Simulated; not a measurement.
# C2H2BNSe: the cost of one run

Method: RKS PBE-D4/def2-SVP; program: unnamed code.

1 further run of the same task is left out (set aside as unsound or not needed).

### Step 1. Starting geometry

SMILES `B1N=C=C[Se]1`, 7 atoms, charge 0, spin multiplicity 1.

Atoms are counted from 1 here; the program's logs count them from 0.

Bond lengths: B1–N2 1.453 Å, B1–Se5 2.026 Å, B1–H6 1.208 Å, N2–C3 1.253 Å, C3–C4 1.325 Å, C4–Se5 1.955 Å, C4–H7 1.090 Å. Angles: N2–B1–Se5 111.9°, N2–B1–H6 126.3°, Se5–B1–H6 121.8°, B1–N2–C3 95.5°, N2–C3–C4 153.8°, C3–C4–Se5 92.7°, C3–C4–H7 138.3°, Se5–C4–H7 129.0°, B1–Se5–C4 86.2°.

Coordinates:

```
atom    x (Å)    y (Å)    z (Å)
  B1  -0.8238   0.7911   0.6020
  N2  -1.1075  -0.6320   0.6728
  C3  -0.1143  -0.9854  -0.0049
  C4   0.9872  -0.7599  -0.7064
 Se5   0.8554   1.1751  -0.4647
  H6  -1.4769   1.6765   1.1006
  H7   1.7411  -1.3335  -1.2452
```

### Step 2. Relaxation

The input, input.yaml:

```yaml
crystal:
  periodic: [false, false, false]
  atoms:
    - { symbol: B, position_ang: [-0.823813, 0.791136, 0.602027] }
    - { symbol: "N", position_ang: [-1.107504, -0.632004, 0.672775] }
    - { symbol: C, position_ang: [-0.114334, -0.985408, -0.004884] }
    - { symbol: C, position_ang: [0.987198, -0.759925, -0.706421] }
    - { symbol: Se, position_ang: [0.855366, 1.175137, -0.464714] }
    - { symbol: H, position_ang: [-1.47693, 1.676499, 1.100615] }
    - { symbol: H, position_ang: [1.741117, -1.333536, -1.245197] }
basis:
  gaussian: { orbitals: def2-SVP }
hamiltonian:
  xc: pbe
  dispersion: d4
output:
  forces: true
relax:
  f_tol: 0.003
  max_steps: 120
```

Launch:

```bash
> dft run input.yaml --threads 1 --pin off --max-ram 2560MiB --backend cpu --events-out ev --progress --plain --runs-dir out
```

**Question.** How long does this run take on 1 thread of Intel Xeon Platinum 8375C at 2.90GHz (Ice Lake), shared host, and how much memory does it need?

About 19 s, with a peak of 0.15 GiB.
